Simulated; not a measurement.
# ClF (chlorine monofluoride) at RPA@PBE/cc-pVTZ

Aim: the electronic atomisation energy of ClF (chlorine monofluoride) at RPA@PBE/cc-pVTZ, from 3 runs. 

Program for the calculation: unnamed code.

## Step 1: The molecule

ClF has 2 atoms, charge 0, and is taken as a singlet. SMILES: `FCl`. The shape is that of a PBE0-D4/def2-TZVP optimisation.

Bond lengths: F1–Cl2 1.620 Å.

## Step 2: The energy at RPA@PBE/cc-pVTZ

Input file run.yaml:

```yaml
crystal:
  periodic: [false, false, false]
  atoms:
    - {symbol: F, position_ang: [-0.000000, -0.000000, 0.031290]}
    - {symbol: Cl, position_ang: [0.000000, 0.000000, 1.650960]}
basis:
  gaussian:
    orbitals: cc-pVTZ
magnetization:
  spin_polarized: false
hamiltonian:
  xc: {name: PBE}
correlation:
  method: rpa
  frozen_orbitals: {Cl: 5, F: 1}
accuracy: high
```

On the command line:

```console
dft run run.yaml --threads 1 --pin off --max-ram 3480MiB --events-out events.jsonl --progress --plain --runs-dir runs
```

The log of the run:

```text
Warning: RAYON_NUM_THREADS=1 ignored (pool sized by the plan → 1); use --threads N
Functional definition: PBE
  name "PBE"
  parameter kappa = 0.804
  parameter beta = 0.06672455060314922
  exchange = pbe_x(kappa = kappa, mu = beta*pi^2/3)
  correlation = pbe_c(beta = beta)
881 factors; integrals over basis functions are off by at most 4.0e-9 eV
mean field evaluation 1: about -15230.5180 eV, gradient 2.4e1 eV
mean field evaluation 2: about -15230.5138 eV, gradient 2.4e1 eV
mean field evaluation 4: about -15231.1696 eV, gradient 6.9e0 eV
mean field evaluation 8: about -15231.2679 eV, gradient 9.2e-2 eV
mean field evaluation 16: about -15231.2679 eV, gradient 7.8e-8 eV
mean field -15231.26786474 eV, -559.7387699052 hartree, gradient 7.9e-8 eV, S^2 0.000000; 0 other end points of the search recorded, 0 dependent functions left out
6 core orbitals not correlated: weight in the atoms' cores, before any rotation towards them, 1.000 or more for the frozen orbitals, at most 0.000 for the correlated occupied ones
reference -15207.83182756 eV, -558.8775114240 hartree; 7, 7 occupied and 51, 51 virtual orbitals, 881 factors
Total energy: -15226.72194238 eV, -559.5717103395 hartree
```

It took 2.4 s on 1 thread of Arm Neoverse V2, shared host; peak memory 0.15 GiB.

## Step 3: The Cl atom

Input file molecule.yaml:

```yaml
basis:
  gaussian:
    orbitals: cc-pVTZ
crystal:
  periodic: [false, false, false]
  atoms:
    - {symbol: Cl, position_ang: [0.000000, 0.000000, 0.000000]}
magnetization:
  spin_polarized: true
  initial_magnetization: 1
hamiltonian:
  xc: {name: PBE}
correlation:
  method: rpa
  frozen_orbitals: {Cl: 5}
accuracy: high
```

Run the same way, it converges to -459.76741 Eh (log not shown).

## Step 4: The F atom, same level

Input file run.yaml:

```yaml
crystal:
  periodic: [false, false, false]
  atoms:
    - symbol: F
      position_ang: [0.000000, 0.000000, 0.000000]
basis:
  gaussian:
    orbitals: cc-pVTZ
magnetization:
  spin_polarized: true
  initial_magnetization: 1
hamiltonian:
  xc: pbe
correlation:
  method: rpa
  frozen_orbitals: {F: 1}
accuracy: high
```

Run the same way, it converges to -99.73284 Eh (log not shown).

## Step 5: Summary of results

At RPA@PBE/cc-pVTZ, 6 core orbitals frozen:

```
                                  quantity          value
                    molecule: total energy  -559.57171 Eh
molecule: RPA correlation energy (valence)     -694.2 mEh
                     Cl atom: total energy  -459.76741 Eh
 Cl atom: RPA correlation energy (valence)     -289.6 mEh
Cl atom: ⟨S²⟩ of the reference determinant          0.753
                      F atom: total energy   -99.73284 Eh
  F atom: RPA correlation energy (valence)     -333.9 mEh
 F atom: ⟨S²⟩ of the reference determinant          0.751
             electronic atomisation energy       1.944 eV
```

What this shows: Taking the molecule apart into free atoms costs 1.94 eV (188 kJ/mol), before zero-point energy and without spin-orbit coupling.
